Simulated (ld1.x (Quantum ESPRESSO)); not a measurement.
**Pseudopotential generation for nickel: ultrasoft, LDA (PW92)**

Aim: build the potential from the settings below, then test how well it stands in for the atom: other configurations, scattering, ghost states and the plane-wave cutoff that it needs.

Program: ld1.x (Quantum ESPRESSO) 7.5. Reference atom: LDA (PW92), scalar-relativistic, spherical and spin-unpolarised. All values are calculated.

### Step 1. Settings

The settings as typed:

```
element                 : nickel (Ni, Z = 28)
type                    : ultrasoft
frozen core             : [Ar]
valence charge          : 10
reference configuration : 3d8 4s2 4p0
partial waves           : 4s (bound): rcut 1.45, rcutus 2.00 bohr; 4s channel at 0.25 Ry: rcut 1.45, rcutus 2.00 bohr; 4p (bound, empty): rcut 1.90, rcutus 2.40 bohr; 4p channel at 1.55 Ry: rcut 1.90, rcutus 2.40 bohr; 3d (bound): rcut 1.00, rcutus 1.10 bohr; 3d channel at 0.8 Ry: rcut 1.00, rcutus 1.10 bohr
local potential         : all-electron potential smoothed inside 1.55 bohr (lloc = -1)
core correction         : not asked for
augmentation charge     : built from norm-conserving waves at rcut, not smoothed further
```

The outer shells as boxes (Hund's rule for the drawing; the calculation is spin-unpolarised):

```
[Ar] core
3d [↑↓][↑↓][↑↓][↑ ][↑ ]
4s [↑↓]
4p [  ][  ][  ]
```

The nodes and maxima of the atom's own shells, from an earlier all-electron run, set the scale for the radii.

All-electron outer shells of the reference configuration (LDA (PW92), scalar-relativistic, ld1.x):

| shell | level (eV) | outermost node (bohr) | outermost maximum (bohr) |
| --- | --- | --- | --- |
| 3s | -110.50 | 0.30 | 0.64 |
| 3p | -71.26 | 0.27 | 0.65 |
| 3d | -9.14 | – | 0.63 |
| 4s | -5.86 | 0.92 | 2.21 |
| 4p | -1.34 | 1.00 | 3.14 |

### Step 2. The generation run

The input, Ni.in:

```
 &input
   title='Ni', zed=28., rel=1, dft='PW', iswitch=3,
   config='[Ar] 3d8 4s2 4p0',
   nld=3, rlderiv=2.60, eminld=-3.0, emaxld=5.0, deld=0.02
 /
 &inputp
   pseudotype=3, tm=.true., lloc=-1, rcloc=1.55,
   nlcc=.false.,
   file_pseudopw='Ni.UPF', file_wfcaegen='ae.wfc', file_wfcncgen='nc.wfc', file_beta='beta', file_chi='chi', file_wfcusgen='us.wfc'
 /
6
4S  1  0   2.00   0.00  1.45  2.00  0.0
4S  1  0   0.00   0.25  1.45  2.00  0.0
4P  2  1   0.00   0.00  1.90  2.40  0.0
4P  2  1   0.00   1.55  1.90  2.40  0.0
3D  3  2   8.00   0.00  1.00  1.10  0.0
3D  3  2   0.00   0.80  1.00  1.10  0.0
 &test
   configts(1)='3d8 4s2 4p0'
 /
```

Command:

```bash
$ ld1.x < Ni.in > Ni.out
```

What the program wrote to Ni.out (without the banner and most projector matrices):

```text
     Program LD1 v.7.5
     --------------------------- All-electron run ----------------------------

     Ni
     scalar relativistic calculation

     atomic number is 28.00
     dft =PW   lsd =0 sic =0 latt =0  beta=0.20 tr2=1.0E-14
     Exchange-correlation= PW
                           (   1   4   0   0   0   0   0)
     mesh =1195 r(mesh) =  98.77016 a.u. xmin = -7.00 dx = 0.01250
     1 Ry =  13.60569312 eV, c = 137.03599908

     n l     nl                  e(Ry)          e(Ha)          e(eV)
     1 0     1S 1( 2.00)      -602.3299      -301.1649     -8195.1153
     2 0     2S 1( 2.00)       -72.0161       -36.0081      -979.8293
     2 1     2P 1( 6.00)       -62.0442       -31.0221      -844.1544
     3 0     3S 1( 2.00)        -8.1217        -4.0608      -110.5009
     3 1     3P 1( 6.00)        -5.2375        -2.6187       -71.2598
     3 2     3D 1( 8.00)        -0.6718        -0.3359        -9.1403
     4 0     4S 1( 2.00)        -0.4307        -0.2153        -5.8596
     4 1     4P 1( 0.00)        -0.0983        -0.0492        -1.3374

     final scf error:  6.5E-15 reached in  34 iterations

     Etot =   -3036.119779 Ry,   -1518.059890 Ha,  -41308.514003 eV

     Ekin =    3076.951429 Ry,    1538.475714 Ha,   41864.056897 eV
     Encl =   -7292.255387 Ry,   -3646.127694 Ha,  -99216.188971 eV
     Eh   =    1300.594402 Ry,     650.297201 Ha,   17695.488315 eV
     Exc  =    -121.410223 Ry,     -60.705112 Ha,   -1651.870243 eV

     normalization and overlap integrals

     s(1S/1S) =  1.000000  <r> =   0.0542  <r2> =    0.0039  r(max) =   0.0353
     s(2S/2S) =  1.000000  <r> =   0.2454  <r2> =    0.0711  r(max) =   0.2055
     s(2P/2P) =  1.000000  <r> =   0.2155  <r2> =    0.0570  r(max) =   0.1641
     s(3S/3S) =  1.000000  <r> =   0.7415  <r2> =    0.6357  r(max) =   0.6410
     s(3P/3P) =  1.000000  <r> =   0.7794  <r2> =    0.7184  r(max) =   0.6491
     s(3D/3D) =  1.000000  <r> =   1.0110  <r2> =    1.3883  r(max) =   0.6252
     s(4S/4S) =  1.000000  <r> =   2.7829  <r2> =    9.0566  r(max) =   2.2096
     s(4P/4P) =  1.000000  <r> =   4.2187  <r2> =   21.6092  r(max) =   3.1355

     ------------------------ End of All-electron run ------------------------

     --------------------- Generating US pseudopotential ---------------------

      Generating local potential from pseudized AE potential:
      Matching radius rcloc =   1.5500

      Local pseudo, rcloc= 1.557 Estimated cut-off energy=    10.21 Ry

      Wfc   4S  rcut= 1.445  Using Troullier-Martins method
      Wfc-us  4S rcutus= 1.999  Estimated cut-off energy=    10.76 Ry

      Wfc   4S  rcut= 1.445  Using Troullier-Martins method
      Wfc-us  4S rcutus= 1.999  Estimated cut-off energy=    11.71 Ry

      Wfc   4P  rcut= 1.902  Using Troullier-Martins method
      Wfc-us  4P rcutus= 2.382  Estimated cut-off energy=    12.72 Ry

      Wfc   4P  rcut= 1.902  Using Troullier-Martins method
      Wfc-us  4P rcutus= 2.382  Estimated cut-off energy=    15.93 Ry

      Wfc   3D  rcut= 0.993  Using Troullier-Martins method
      Wfc-us  3D rcutus= 1.097  Estimated cut-off energy=    95.22 Ry

      Wfc   3D  rcut= 0.993  Using Troullier-Martins method
      Wfc-us  3D rcutus= 1.097  Estimated cut-off energy=   104.99 Ry

     ------------------- End of pseudopotential generation -------------------

     [... the all-electron block is printed once more ...]


     Computing logarithmic derivative in   2.61579
     Computing logarithmic derivative in   2.61579
     Computing the partial wave expansion
     R is outside the sphere for l=    0 j= 0.00
     R is outside the sphere for l=    0 j= 0.00
     R is outside the sphere for l=    1 j= 0.00
     R is outside the sphere for l=    1 j= 0.00
     R is outside the sphere for l=    2 j= 0.00
     R is outside the sphere for l=    2 j= 0.00

     ---------------------- Testing the pseudopotential ----------------------

     Ni
     scalar relativistic calculation

     atomic number is 28.00   valence charge is 10.00
     dft =PW   lsd =0 sic =0 latt =0  beta=0.20 tr2=1.0E-14
     mesh =1195 r(mesh) =  98.77016 xmin = -7.00 dx = 0.01250

     n l     nl             e AE (Ry)        e PS (Ry)    De AE-PS (Ry)
     3 2     3D   1( 8.00)       -0.67180       -0.67180        0.00000
     1 0     4S   1( 2.00)       -0.43067       -0.43067        0.00000
     2 1     4P   1( 0.00)       -0.09830       -0.09830       -0.00000

     eps = 9.0E-17  iter =  4

     Etot =   -3036.119779 Ry,   -1518.059890 Ha,  -41308.514003 eV
     Etotps =   -76.260877 Ry,     -38.130438 Ha,   -1037.582088 eV

     Ekin =      63.240842 Ry,      31.620421 Ha,     860.435495 eV
     Encl =    -189.067951 Ry,     -94.533976 Ha,   -2572.400527 eV
     Ehrt =      73.897662 Ry,      36.948831 Ha,    1005.428916 eV
     Ecxc =     -12.372441 Ry,      -6.186221 Ha,    -168.335641 eV
     Epseu=     -11.958989 Ry,      -5.979494 Ha,    -162.710331 eV

     ---------------------- End of pseudopotential test ----------------------
```

Wall time 2.2 s (1 thread of Intel Xeon 6975P-C, shared host). (Generation and the later configuration tests together.)

All-electron and pseudo partial waves u(r) = r·R(r), from the program's wave files:

| r (bohr) | 4s AE | 4s PS | 3d AE | 3d PS |
| --- | --- | --- | --- | --- |
| 0.120 | 0.1311 | 0.0288 | 0.1395 | 0.0138 |
| 0.240 | 0.0969 | 0.0587 | 0.4773 | 0.0993 |
| 0.360 | -0.1232 | 0.0907 | 0.7636 | 0.2811 |
| 0.480 | -0.2591 | 0.1255 | 0.9243 | 0.5203 |
| 0.600 | -0.2719 | 0.1635 | 0.9785 | 0.7393 |
| 0.720 | -0.1996 | 0.2051 | 0.9646 | 0.8707 |
| 0.840 | -0.0848 | 0.2499 | 0.9142 | 0.8957 |
| 0.960 | 0.0432 | 0.2975 | 0.8471 | 0.8470 |
| 1.080 | 0.1675 | 0.3468 | 0.7746 | 0.7746 |
| 1.200 | 0.2793 | 0.3966 | 0.7028 | 0.7028 |
| 1.320 | 0.3752 | 0.4457 | 0.6347 | 0.6347 |
| 1.440 | 0.4543 | 0.4923 | 0.5717 | 0.5717 |
| 1.560 | 0.5174 | 0.5350 | 0.5141 | 0.5141 |
| 1.680 | 0.5659 | 0.5722 | 0.4620 | 0.4620 |
| 1.800 | 0.6014 | 0.6028 | 0.4152 | 0.4152 |
| 1.920 | 0.6257 | 0.6258 | 0.3731 | 0.3731 |
| 2.040 | 0.6405 | 0.6405 | 0.3353 | 0.3353 |
| 2.160 | 0.6472 | 0.6472 | 0.3015 | 0.3015 |
| 2.280 | 0.6473 | 0.6473 | 0.2712 | 0.2712 |
| 2.400 | 0.6418 | 0.6418 | 0.2440 | 0.2440 |
| 2.520 | 0.6319 | 0.6319 | 0.2197 | 0.2197 |
| 2.640 | 0.6183 | 0.6183 | 0.1978 | 0.1978 |
| 2.760 | 0.6019 | 0.6019 | 0.1782 | 0.1782 |
| 2.880 | 0.5834 | 0.5834 | 0.1606 | 0.1606 |
| 3.000 | 0.5631 | 0.5631 | 0.1448 | 0.1448 |
| 3.120 | 0.5418 | 0.5418 | 0.1306 | 0.1306 |

### Step 3. Testing the new file in other configurations

The input, Ni.test.in:

```
 &input
   title='Ni', zed=28., rel=1, dft='PW', iswitch=2,
   config='[Ar] 3d8 4s2 4p0'
 /
 &test
   file_pseudo='Ni.UPF', nconf=10,
   configts(1)='3d8 4s2 4p0',
   configts(2)='3d8 4s1 4p0',
   configts(3)='3d8 4s0 4p0',
   configts(4)='3d7 4s0 4p0',
   configts(5)='3d9 4s0 4p0',
   configts(6)='3d8 4s0 4p2',
   configts(7)='3d7 4s2 4p0',
   configts(8)='3d8 4s0 4p1',
   configts(9)='3d8 4s2 4p0', lsdts(9)=1,
   configts(10)='3d8 4s1 4p0', lsdts(10)=1
 /
```

Command:

```bash
$ ld1.x < Ni.test.in > Ni.test.out
```

Ni.test.out, the pseudopotential blocks:

```text
     ---------------------- Testing the pseudopotential ----------------------

     Ni
     scalar relativistic calculation

     atomic number is 28.00   valence charge is 10.00
     dft =PW   lsd =0 sic =0 latt =0  beta=0.20 tr2=1.0E-14
     mesh =1195 r(mesh) =  98.77016 xmin = -7.00 dx = 0.01250

     n l     nl             e AE (Ry)        e PS (Ry)    De AE-PS (Ry)
     3 2     3D   1( 8.00)       -0.67180       -0.67180        0.00000
     1 0     4S   1( 2.00)       -0.43067       -0.43067        0.00000
     2 1     4P   1( 0.00)       -0.09830       -0.09830       -0.00000

     eps = 9.1E-17  iter =  4

     Etot =   -3036.119779 Ry,   -1518.059890 Ha,  -41308.514002 eV
     Etotps =   -76.260877 Ry,     -38.130438 Ha,   -1037.582088 eV

     Ekin =      63.240842 Ry,      31.620421 Ha,     860.435495 eV
     Encl =    -189.067951 Ry,     -94.533976 Ha,   -2572.400527 eV
     Ehrt =      73.897662 Ry,      36.948831 Ha,    1005.428916 eV
     Ecxc =     -12.372441 Ry,      -6.186221 Ha,    -168.335641 eV
     Epseu=     -11.958989 Ry,      -5.979494 Ha,    -162.710331 eV

     ---------------------- End of pseudopotential test ----------------------

     ---------------------- Testing the pseudopotential ----------------------

     Ni
     [...]
     n l     nl             e AE (Ry)        e PS (Ry)    De AE-PS (Ry)
     3 2     3D   1( 8.00)       -1.34235       -1.34013       -0.00222
     1 0     4S   1( 1.00)       -0.99266       -0.99204       -0.00062
     2 1     4P   1( 0.00)       -0.57281       -0.57298        0.00018

     eps = 1.0E-15  iter =  7

     Etot =   -3035.414623 Ry,   -1517.707312 Ha,  -41298.919866 eV
     Etotps =   -75.555871 Ry,     -37.777935 Ha,   -1027.989991 eV
     dEtot_ae =       0.705156 Ry
     dEtot_ps =       0.705006 Ry,   Delta E=       0.000150 Ry

     [...]
     ---------------------- End of pseudopotential test ----------------------

     ---------------------- Testing the pseudopotential ----------------------

     Ni
     [...]
     n l     nl             e AE (Ry)        e PS (Ry)    De AE-PS (Ry)
     3 2     3D   1( 8.00)       -2.11016       -2.10294       -0.00722  !
     1 0     4S   1( 0.00)       -1.60490       -1.60141       -0.00349
     2 1     4P   1( 0.00)       -1.10631       -1.10562       -0.00069

     eps = 7.1E-15  iter =  8

     Etot =   -3034.117141 Ry,   -1517.058571 Ha,  -41281.266723 eV
     Etotps =   -74.259985 Ry,     -37.129993 Ha,   -1010.358574 eV
     dEtot_ae =       2.002638 Ry
     dEtot_ps =       2.000891 Ry,   Delta E=       0.001747 Ry

     [...]
     ---------------------- End of pseudopotential test ----------------------

     ---------------------- Testing the pseudopotential ----------------------

     Ni
     [...]
     n l     nl             e AE (Ry)        e PS (Ry)    De AE-PS (Ry)
     3 2     3D   1( 7.00)       -3.48316       -3.49659        0.01343  !
     1 0     4S   1( 0.00)       -2.46586       -2.45385       -0.01200  !
     2 1     4P   1( 0.00)       -1.86613       -1.85194       -0.01419  !

     eps = 6.2E-16  iter =  7

     Etot =   -3031.338647 Ry,   -1515.669324 Ha,  -41243.463385 eV
     Etotps =   -71.480399 Ry,     -35.740200 Ha,    -972.540376 eV
     dEtot_ae =       4.781132 Ry
     dEtot_ps =       4.780478 Ry,   Delta E=       0.000655 Ry

     [...]
     ---------------------- End of pseudopotential test ----------------------

     ---------------------- Testing the pseudopotential ----------------------

     Ni
     [...]
     n l     nl             e AE (Ry)        e PS (Ry)    De AE-PS (Ry)
     3 2     3D   1( 9.00)       -0.97750       -0.97063       -0.00686  !
     1 0     4S   1( 0.00)       -0.86615       -0.86902        0.00287
     2 1     4P   1( 0.00)       -0.48136       -0.48610        0.00474

     eps = 3.8E-15  iter =  7

     Etot =   -3035.638529 Ry,   -1517.819264 Ha,  -41301.966253 eV
     Etotps =   -75.773181 Ry,     -37.886591 Ha,   -1030.946652 eV
     dEtot_ae =       0.481251 Ry
     dEtot_ps =       0.487696 Ry,   Delta E=      -0.006445 Ry

     [...]
     ---------------------- End of pseudopotential test ----------------------

     ---------------------- Testing the pseudopotential ----------------------

     Ni
     [...]
     n l     nl             e AE (Ry)        e PS (Ry)    De AE-PS (Ry)
     3 2     3D   1( 8.00)       -0.93121       -0.93257        0.00136
     1 0     4S   1( 0.00)       -0.59409       -0.59273       -0.00136
     2 1     4P   1( 2.00)       -0.21610       -0.21590       -0.00020

     eps = 5.8E-15  iter = 10

     Etot =   -3035.408608 Ry,   -1517.704304 Ha,  -41298.838027 eV
     Etotps =   -75.550703 Ry,     -37.775351 Ha,   -1027.919680 eV
     dEtot_ae =       0.711171 Ry
     dEtot_ps =       0.710174 Ry,   Delta E=       0.000997 Ry

     [...]
     ---------------------- End of pseudopotential test ----------------------

     ---------------------- Testing the pseudopotential ----------------------

     Ni
     [...]
     n l     nl             e AE (Ry)        e PS (Ry)    De AE-PS (Ry)
     3 2     3D   1( 7.00)       -1.78662       -1.80658        0.01996  !
     1 0     4S   1( 2.00)       -1.12231       -1.12105       -0.00126
     2 1     4P   1( 0.00)       -0.65917       -0.65493       -0.00424

     eps = 9.4E-16  iter = 12

     Etot =   -3034.913670 Ry,   -1517.456835 Ha,  -41292.104051 eV
     Etotps =   -75.046595 Ry,     -37.523298 Ha,   -1021.060945 eV
     dEtot_ae =       1.206109 Ry
     dEtot_ps =       1.214282 Ry,   Delta E=      -0.008172 Ry

     [...]
     ---------------------- End of pseudopotential test ----------------------

     ---------------------- Testing the pseudopotential ----------------------

     Ni
     [...]
     n l     nl             e AE (Ry)        e PS (Ry)    De AE-PS (Ry)
     3 2     3D   1( 8.00)       -1.45821       -1.45696       -0.00125
     1 0     4S   1( 0.00)       -1.06593       -1.06391       -0.00202
     2 1     4P   1( 1.00)       -0.63618       -0.63573       -0.00045

     eps = 2.6E-15  iter = 12

     Etot =   -3034.990354 Ry,   -1517.495177 Ha,  -41293.147392 eV
     Etotps =   -75.132741 Ry,     -37.566370 Ha,   -1022.233012 eV
     dEtot_ae =       1.129425 Ry
     dEtot_ps =       1.128136 Ry,   Delta E=       0.001289 Ry

     [...]
     ---------------------- End of pseudopotential test ----------------------

     ---------------------- Testing the pseudopotential ----------------------

     Ni
     [...]
     n l     nl             e AE (Ry)        e PS (Ry)    De AE-PS (Ry)
     3 2     3D   1( 5.00)       -0.73429       -0.79163        0.05734  !
     1 0     4S   1( 1.00)       -0.44270       -0.44428        0.00158
     2 1     4P   1( 0.00)       -0.10247       -0.10197       -0.00050
     3 2     3D   2( 3.00)       -0.59575       -0.52566       -0.07009  !
     1 0     4S   2( 1.00)       -0.41766       -0.41800        0.00033
     2 1     4P   2( 0.00)       -0.09433       -0.09616        0.00183

     eps = 7.0E-15  iter = 14

     Etot =   -3036.189067 Ry,   -1518.094534 Ha,  -41309.456715 eV
     Etotps =   -76.393465 Ry,     -38.196733 Ha,   -1039.386046 eV
     dEtot_ae =      -0.069288 Ry
     dEtot_ps =      -0.132588 Ry,   Delta E=       0.063300 Ry

     [...]
     ---------------------- End of pseudopotential test ----------------------

     ---------------------- Testing the pseudopotential ----------------------

     Ni
     [...]
     n l     nl             e AE (Ry)        e PS (Ry)    De AE-PS (Ry)
     3 2     3D   1( 5.00)       -1.40565       -1.45569        0.05004  !
     1 0     4S   1( 1.00)       -1.03446       -1.03572        0.00126
     2 1     4P   1( 0.00)       -0.60439       -0.60397       -0.00042
     3 2     3D   2( 3.00)       -1.24904       -1.17203       -0.07701  !
     1 0     4S   2( 0.00)       -0.92564       -0.92265       -0.00298
     2 1     4P   2( 0.00)       -0.52029       -0.52176        0.00147

     eps = 2.3E-15  iter = 13

     Etot =   -3035.519500 Ry,   -1517.759750 Ha,  -41300.346790 eV
     Etotps =   -75.724880 Ry,     -37.862440 Ha,   -1030.289481 eV
     dEtot_ae =       0.600279 Ry
     dEtot_ps =       0.535997 Ry,   Delta E=       0.064282 Ry

     [...]
     ---------------------- End of pseudopotential test ----------------------
```

Excitation and ionisation energies from 3d8 4s2 4p0, with the error of the potential. Spin-polarised rows fill open shells by Hund's rule and count from the unpolarised reference.

| valence configuration | charge | ΔE all-electron (eV) | error AE − PS (meV) |
| --- | --- | --- | --- |
| 3d8 4s1 4p0 | +1 | 9.594 | +2.0 |
| 3d8 4s0 4p0 | +2 | 27.247 | +24 |
| 3d7 4s0 4p0 | +3 | 65.051 | +8.9 |
| 3d9 4s0 4p0 | +1 | 6.548 | -88 |
| 3d8 4s0 4p2 | 0 | 9.676 | +14 |
| 3d7 4s2 4p0 | +1 | 16.410 | -111 |
| 3d8 4s0 4p1 | +1 | 15.367 | +18 |
| 3d8 4s2 4p0 (spin-polarised) | 0 | -0.943 | +861 |
| 3d8 4s1 4p0 (spin-polarised) | +1 | 8.167 | +875 |

### Step 4. Does it scatter like the atom?

Taken from the files of the generation run. The phase is arctan(r·u′/u) with u = r·R, unwrapped, with energies in Ry. A pole is an energy at which the radial function vanishes at the test radius. The pseudo phase is shifted by a multiple of π to meet the all-electron one at the reference energy. Levels narrower than the energy grid can be missing from the poles. The last column is the largest difference on the grid between −1 and +1 Ry.

```tsv
channel	radius (bohr)	reference (Ry)	poles AE	poles PS	window around the reference with phases within 0.05 rad (Ry)	largest difference near zero (rad)
s	2.62	-0.43	1.13	1.13, 1.83	below 1.8	0.000
p	2.62	-0.10	2.15	2.16	below 4.6	0.001
d	2.62	-0.67	-0.58, 3.97	-0.58, 3.97	the whole range	0.000
```

Phases (rad) along the scan:

| E (Ry) | p AE | p PS | d AE | d PS |
| --- | --- | --- | --- | --- |
| -3.00 | 1.333 | 1.331 | 1.357 | 1.357 |
| -2.52 | 1.307 | 1.306 | 1.338 | 1.338 |
| -2.04 | 1.271 | 1.270 | 1.312 | 1.312 |
| -1.56 | 1.218 | 1.217 | 1.272 | 1.272 |
| -1.08 | 1.129 | 1.128 | 1.172 | 1.172 |
| -0.60 | 0.947 | 0.947 | -1.535 | -1.535 |
| -0.12 | 0.443 | 0.443 | -1.871 | -1.871 |
| 0.36 | -0.661 | -0.662 | -2.007 | -2.007 |
| 0.84 | -1.219 | -1.219 | -2.235 | -2.235 |
| 1.32 | -1.419 | -1.419 | -2.826 | -2.826 |
| 1.80 | -1.520 | -1.520 | -3.848 | -3.848 |
| 2.28 | -1.587 | -1.586 | -4.330 | -4.330 |
| 2.76 | -1.641 | -1.638 | -4.520 | -4.520 |
| 3.24 | -1.692 | -1.686 | -4.619 | -4.619 |
| 3.72 | -1.751 | -1.738 | -4.685 | -4.684 |
| 4.20 | -1.831 | -1.806 | -4.735 | -4.735 |
| 4.68 | -1.970 | -1.908 | -4.781 | -4.781 |

### Step 5. Plane-wave convergence, by spherical Bessel functions

This step uses the generator's waves and projectors in a separate script. Basis: spherical Bessel functions vanishing at 20 bohr, q² up to the cutoff; potential fixed at the reference.

All-electron valence levels (Ry): 4s -0.4307, 4p -0.0983, 3d -0.6718. The lowest levels of each channel (Ry) by cutoff; the last column sums, over occupied levels, occupation times the distance from the level at 400 Ry. A positive value at high cutoff is not a bound level.

| cutoff (Ry) | s #1 | p #1 | d #1 | f #1 | Σ f·Δε (mRy) |
| --- | --- | --- | --- | --- | --- |
| 8 | -0.4296 | -0.0983 | 0.0643 | 0.1143 | 5891.3 |
| 15 | -0.4306 | -0.0983 | 0.0639 | 0.1143 | 5886.1 |
| 30 | -0.4307 | -0.0983 | 0.0592 | 0.1143 | 5848.1 |
| 45 | -0.4307 | -0.0983 | -0.3291 | 0.1143 | 2742.4 |
| 60 | -0.4307 | -0.0983 | -0.6072 | 0.1143 | 517.5 |
| 90 | -0.4307 | -0.0983 | -0.6705 | 0.1143 | 11.1 |
| 100 | -0.4307 | -0.0983 | -0.6706 | 0.1143 | 9.8 |
| 140 | -0.4307 | -0.0983 | -0.6716 | 0.1143 | 2.1 |
| 160 | -0.4307 | -0.0983 | -0.6717 | 0.1143 | 1.0 |
| 200 | -0.4307 | -0.0983 | -0.6718 | 0.1143 | 0.6 |
| 400 | -0.4307 | -0.0983 | -0.6718 | 0.1143 | 0.0 |

The sum stays within 10 mRy from 100 Ry and within 1 mRy from 160 Ry. The sum leaves out empty levels, which can need more. Ghost test: no level below the all-electron spectrum of its channel (s, p, d, f tested).

### Step 6. What came out

| quantity | value |
| --- | --- |
| cutoffs for 10 and 1 mRy, occupied levels | 100 Ry and 160 Ry |
| bound ghosts | none found |
| largest test error (AE − PS), unpolarised tests | -111 meV, for 3d7 4s2 4p0 |
| largest phase difference near zero energy, channels read | 0.001 rad |
| lowest eigenvalue of the overlap (Bessel basis) | 0.449 (p) |

By total energies transferability is poor: the largest error is 111 meV on 16.4 eV, for 3d7 4s2 4p0. The spin-polarised tests miss by far more, up to 875 meV (3d8 4s1 4p0). It counts as hard, with 100 Ry needed at the looser tolerance. The slowest occupied level is 3d: taken alone it needs 120 Ry to come within 1 mRy, against 10 Ry for 4s. The Bessel-basis test finds no level below the valence levels. Near zero energy the phases of the channels with partial waves agree within 0.001 rad. The pseudo curves have a pole with no partner nearby in the atom's: s at 1.83 Ry. At positive energy that is a spurious or a displaced resonance. These are tests on the free atom; a crystal test is still owed.
